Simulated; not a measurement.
# La2TaO2: a trial structure relaxed, part 4 of 4

Where does this trial cell of La2TaO2 go when cell and atoms are let free?

DFT PBE, scalar-relativistic, plane waves, PAW.

**7. Variant: structure, spin_polarized true**

Input file input.yaml:

```yaml
crystal:
  lattice:
    - [3.7974552198, 0.0, 0.0]
    - [-1.8987276099, 3.2886926901, 0.0]
    - [0.0, 0.0, 7.8692677932]
  atoms:
    - { symbol: La, position: [0.6666666667, 0.3333333333, 0.273772658], spin: 0.2 }
    - { symbol: La, position: [0.3333333333, 0.6666666667, 0.726227342], spin: 0.2 }
    - { symbol: Ta, position: [0.0, 0.0, 0.0], spin: 0.2 }
    - { symbol: O, position: [0.3333333333, 0.6666666667, 0.0821113763], spin: 0.2 }
    - { symbol: O, position: [0.6666666667, 0.3333333333, 0.9178886237], spin: 0.2 }
basis:
  ecutwfc: 420
kpoints:
  mp_grid: { grid: [12, 12, 6] }
hamiltonian:
  xc: pbe
scf:
  occupations: { method: gaussian, width: 0.1 }
output:
  forces: true
  eigenvalues: true
  stress: true
magnetization:
  spin_polarized: true
```

Launch:

```sh
dft run input.yaml --threads 1 --pin off --max-ram 2560MiB --backend cpu --events-out ev --progress --plain --runs-dir out
```

What it wrote (excerpt; [...] marks lines left out):

```text
Warning: RAYON_NUM_THREADS=1 ignored (pool sized by the plan → 1); use --threads N
[...]
Pseudopotentials: kind: paw
Pseudopotential: La, paw, valence charge 11, recommended cutoff 420 eV (normal), La.paw
Pseudopotential: Ta, paw, valence charge 13, recommended cutoff 420 eV (normal), Ta.paw
Pseudopotential: O, paw, valence charge 6, recommended cutoff 420 eV (normal), O.paw
Functional definition: PBE
[...]
Crystal: 5 atoms, lattice volume = 98.277 Å³
Basis set: ecut = 420 eV, 1947 PW (Γ), exchange–correlation on 54×54×108 points (8 copies of the dense FFT grid, shifted against one another)
[...]
WARN: the starting moments were not kept: the SCF closed with an absolute magnetisation of 1.1e-4 μB, where they sum to 1 μB in size (5 sites). That is at most 0.1 of that sum. Measured as dr2_m measures the in/out step, that magnetisation stands 6.8e-10 eV from none, at or under the [...]
Entropy (-TS):   -0.019565 eV (-3.913 meV/atom)
Fermi energy:    13.469209 eV
[...]
--- Forces (eV/Å), atoms counted from 1 ---
  atom   1  La     0.00000000    -0.00000000    -0.00070499
  atom   2  La     0.00000000     0.00000000     0.00070499
  atom   3  Ta    -0.00000000     0.00000000     0.00000000
  atom   4  O     -0.00000000    -0.00000000     0.00792445
  atom   5  O      0.00000000     0.00000000    -0.00792445
[...]
--- Stress (GPa, compression-positive) ---
        0.015070       0.000000      -0.000000
        0.000000       0.015070       0.000000
       -0.000000       0.000000       0.030138
  P = ⅓ Tr σ = 0.0201 GPa (0.201 kbar)
--- Band table (eV; the first three rows and the last of 200) ---
[...]
```

Wall time 2.3 min (1 thread of AMD EPYC (Zen 3), shared host); peak memory 0.73 GiB.

| run | ending | energy change | pressure (GPa) | gap (eV) | force (eV/Å) | cycles | time |
| --- | --- | --- | --- | --- | --- | --- | --- |
| step 6 | converged | 0 | 0.0 | 0.00 | 0.01 | - | 3.9 min |
| variant | converged | 0.0 meV/atom | 0.0 | 0.00 | 0.01 | 16 | 2.3 min |


**8. Outcome**

What follows sums up all 4 parts. Changes of volume or cell count from the first structure of part 1.

| quantity | value |
| --- | --- |
| symmetry at the end (tolerance 0.05 Å) | space group P-3m1 (No. 164) |
| conventional cell | a = 3.797 Å, b = 3.797 Å, c = 7.869 Å, α = 90.00°, β = 90.00°, γ = 120.00° |
| volume | 19.66 Å³/atom |
| energy over the elements (uncorrected; H, N, O, F and Cl as molecules) | -1.46 eV/atom |
| gap on the mesh | none (metal) |

What this shows: The space group P-3m1 (No. 164) is kept, and the volume per atom grows by 15.9 % from the first guess. It lies below the elements, which doesn't yet make it stable: competing phases were not computed in this session. No finished test with a distortion of lower symmetry is shown, so the end may be a saddle point. The runs treat La, Ta without spin-orbit coupling. Some metallic runs here have no spin polarisation while others do; where cell and settings agree, the difference is what magnetism gains. Other magnetic orders were not searched.
